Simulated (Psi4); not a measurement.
**SnO (tin(ii) oxide): MP3/def2-TZVPPD (core potential)**

Aim: the vertical singlet–triplet gap of SnO (tin(ii) oxide) at MP3/def2-TZVPPD (core potential), from 2 runs. 

Program for the calculation: Psi4 1.11.

### Step 1. Starting point

The species is SnO (2 atoms), meant as a singlet with charge 0. As SMILES, `[O]=[Sn]`. The coordinates come from a PBE0-D4/def2-TZVP relaxation.

Bond lengths: O1–Sn2 1.818 Å.

### Step 2. The energy at MP3/def2-TZVPPD (core potential)

osn.xyz reads:

```xyz
2
OSn
O      0.000000     0.000000    -0.007080
Sn     0.000000     0.000000     1.810660
```

run.py reads:

```python
import numpy as np
from ase.calculators.psi4 import Psi4
from ase.io import read

a = read('osn.xyz')
calc = Psi4(atoms=a, method='mp3', basis='def2-TZVPPD', memory='2200MB', num_threads=1, charge=0, multiplicity=1, label='calc')
calc.psi4.set_options({'puream': True, 'e_convergence': 1e-09, 'd_convergence': 1e-08, 'scf_type': 'pk', 'num_frozen_docc': 5, 'mp_type': 'conv'})
a.calc = calc

print(f'energy: {a.get_potential_energy():.6f} eV')
```

Run with:

```
$ python run.py
```

calc.dat:

```text
[...]
    !!!  WARNING: ECP capability is in beta. Please check occupations closely.  !!!
[...]
  Running in c1 symmetry.
[...]
  Nuclear repulsion =   51.236804536358335
[...]
  Multiplicity = 1
[...]
  Nalpha       = 15
  Nbeta        = 15
[...]
    Number of basis functions: 96
[...]
   @RHF iter   1:  -287.90120448890929   -1.58553e+00   8.82298e-03 ADIIS/DIIS
[...]
   @RHF iter  14:  -288.22020241132617   -5.05906e-12   3.29147e-09 DIIS
[...]
    Orbital Energies [Eh]
    ---------------------
    Doubly Occupied:
       1A    -20.499704     2A     -5.882866     3A     -4.074518
       4A     -4.074518     5A     -4.060864     6A     -1.358906
       7A     -1.344324     8A     -1.344324     9A     -1.331115
      10A     -1.331115    11A     -1.145854    12A     -0.556182
      13A     -0.404810    14A     -0.404810    15A     -0.384241
[...]
  @RHF Final Energy:  -288.22020241132617
   => Energetics <=
    Nuclear Repulsion Energy =             51.2368045363583349
    One-Electron Energy =                -582.5177144656521477
    Two-Electron Energy =                 243.0607075179676144
    Total Energy =                       -288.2202024113261700
[...]
 Multipole Moments:
 ------------------------------------------------------------------------------------
     Multipole            Electronic (a.u.)      Nuclear  (a.u.)        Total (a.u.)
 ------------------------------------------------------------------------------------
 L = 1.  Multiply by 2.5417464519 to convert [e a0] to [Debye]
 Dipole X            :         -0.0000000            0.0000000           -0.0000000
 Dipole Y            :          0.0000003            0.0000000            0.0000003
 Dipole Z            :         17.4380474          -15.3512859            2.0867614
 Magnitude           :                                                    2.0867614
[...]
	SCS-MP2 Total Energy (a.u.)        :  -288.74990584465553
	SOS-MP2 Total Energy (a.u.)        :  -288.72918663674545
[...]
	SOS-PI-MP2 Total Energy (a.u.)     :  -288.76833926947000
[...]
	MP2 Total Energy (a.u.)            :  -288.79134426047574
[...]
	SCS-MP3 Total Energy (a.u.)        :  -288.73783493080498
[...]
	MP3 Total Energy (a.u.)            :  -288.74306060507359
[...]
```

On the terminal:

```text
energy: -7857.098884 eV
```

Run time: 12 s. Hardware: 1 thread of Intel Xeon Platinum 8223CL at 3.00GHz (Skylake/Cascade Lake), shared host; peak memory 0.85 GiB.

### Step 3. The triplet at the same level

osn.py reads:

```python
import psi4

psi4.set_memory('2200 MB')
psi4.set_num_threads(1)
psi4.set_output_file('output.dat', False)

m = psi4.geometry("""
0 3
O      0.000000     0.000000    -0.007080
Sn     0.000000     0.000000     1.810660
units angstrom
symmetry c1
no_reorient
no_com
""")

psi4.set_options({
    'basis': 'def2-TZVPPD',
    'reference': 'uhf',
    'puream': True,
    'e_convergence': 1e-09,
    'd_convergence': 1e-08,
    'scf_type': 'pk',
    'num_frozen_docc': 5,
    'maxiter': 100,
    'mp_type': 'conv',
})

e = psi4.energy("mp3", molecule=m)
print(f'total energy {e:.8f} hartree = {e * 27.211386:.5f} eV')
for k, v in sorted(psi4.core.scalar_variables().items()):
    print(f'{k:45s} {v:18.10f}')
```

Run with:

```
$ python osn.py
```

output.dat:

```text
[...]
    !!!  WARNING: ECP capability is in beta. Please check occupations closely.  !!!
[...]
  Running in c1 symmetry.
[...]
  Nuclear repulsion =   51.236804536358335
[...]
  Multiplicity = 3
[...]
  Nalpha       = 16
  Nbeta        = 14
[...]
    Number of basis functions: 96
[...]
   @UHF iter   1:  -287.78930262905317   -1.48142e+00   8.71131e-03 DIIS/ADIIS
[...]
   @UHF iter  23:  -288.15941391208736    1.10845e-11   5.27702e-09 DIIS
[...]
   @S^2 Observed:                2.039424734E+00
[...]
    Orbital Energies [Eh]
    ---------------------
    Alpha Occupied:
       1A    -20.585966     2A     -5.884148     3A     -4.072944
       4A     -4.072536     5A     -4.069009     6A     -1.411312
       7A     -1.341389     8A     -1.335182     9A     -1.335088
      10A     -1.333977    11A     -1.257100    12A     -0.689379
      13A     -0.548268    14A     -0.526906    15A     -0.479299
      16A     -0.252171
    Alpha Virtual:
      17A     -0.002242    18A      0.056372    19A      0.066919
      20A      0.114057    21A      0.114449    22A      0.116616
      23A      0.131052    24A      0.131427    25A      0.160916
[...]
  @UHF Final Energy:  -288.15941391208736
   => Energetics <=
    Nuclear Repulsion Energy =             51.2368045363583349
    One-Electron Energy =                -581.7462607561330969
    Two-Electron Energy =                 242.3500423076873460
    Total Energy =                       -288.1594139120874161
  UHF NO Occupations:
  HONO-2 :   14  A 1.9871823
  HONO-1 :   15  A 1.0000000
[...]
 Multipole Moments:
 ------------------------------------------------------------------------------------
     Multipole            Electronic (a.u.)      Nuclear  (a.u.)        Total (a.u.)
 ------------------------------------------------------------------------------------
 L = 1.  Multiply by 2.5417464519 to convert [e a0] to [Debye]
 Dipole X            :          0.0000011            0.0000000            0.0000011
 Dipole Y            :          0.0000042            0.0000000            0.0000042
 Dipole Z            :        -74.2319555           75.1692991            0.9373436
 Magnitude           :                                                    0.9373436
[...]
	SCS-MP2 Total Energy (a.u.)        :  -288.60970820554797
	SOS-MP2 Total Energy (a.u.)        :  -288.59194067617926
[...]
	SOS-PI-MP2 Total Energy (a.u.)     :  -288.62521196572482
[...]
	MP2 Total Energy (a.u.)            :  -288.64524326428528
[...]
	SCS-MP3 Total Energy (a.u.)        :  -288.60798266937633
[...]
	MP3 Total Energy (a.u.)            :  -288.63834111959869
[...]
```

It took 23 s on 1 thread of Intel Xeon Platinum 8223CL at 3.00GHz (Skylake/Cascade Lake), shared host; peak memory 0.92 GiB.

### Step 4. Summary of results

At MP3/def2-TZVPPD (core potential), 5 core orbitals frozen:

| quantity | value |
| --- | --- |
| singlet: total energy | -288.74306 Eh |
| singlet: HOMO energy (Hartree–Fock orbitals) | -10.46 eV |
| singlet: LUMO energy (Hartree–Fock orbitals) | 0.14 eV |
| singlet: HOMO–LUMO gap (Hartree–Fock orbitals) | 10.59 eV |
| singlet: correlation energy (5 core orbitals frozen) | -522.9 mEh |
| triplet: total energy | -288.63834 Eh |
| triplet: HOMO energy (Hartree–Fock orbitals) (highest over α and β) | -6.86 eV |
| triplet: LUMO energy (Hartree–Fock orbitals) (lowest over α and β) | -0.16 eV |
| triplet: correlation energy (5 core orbitals frozen) | -478.9 mEh |
| triplet: ⟨S²⟩ of the reference determinant | 2.039 |
| vertical energy of the triplet above the singlet | 2.850 eV |

At this shape the triplet lies 2.85 eV (66 kcal/mol) above the singlet.
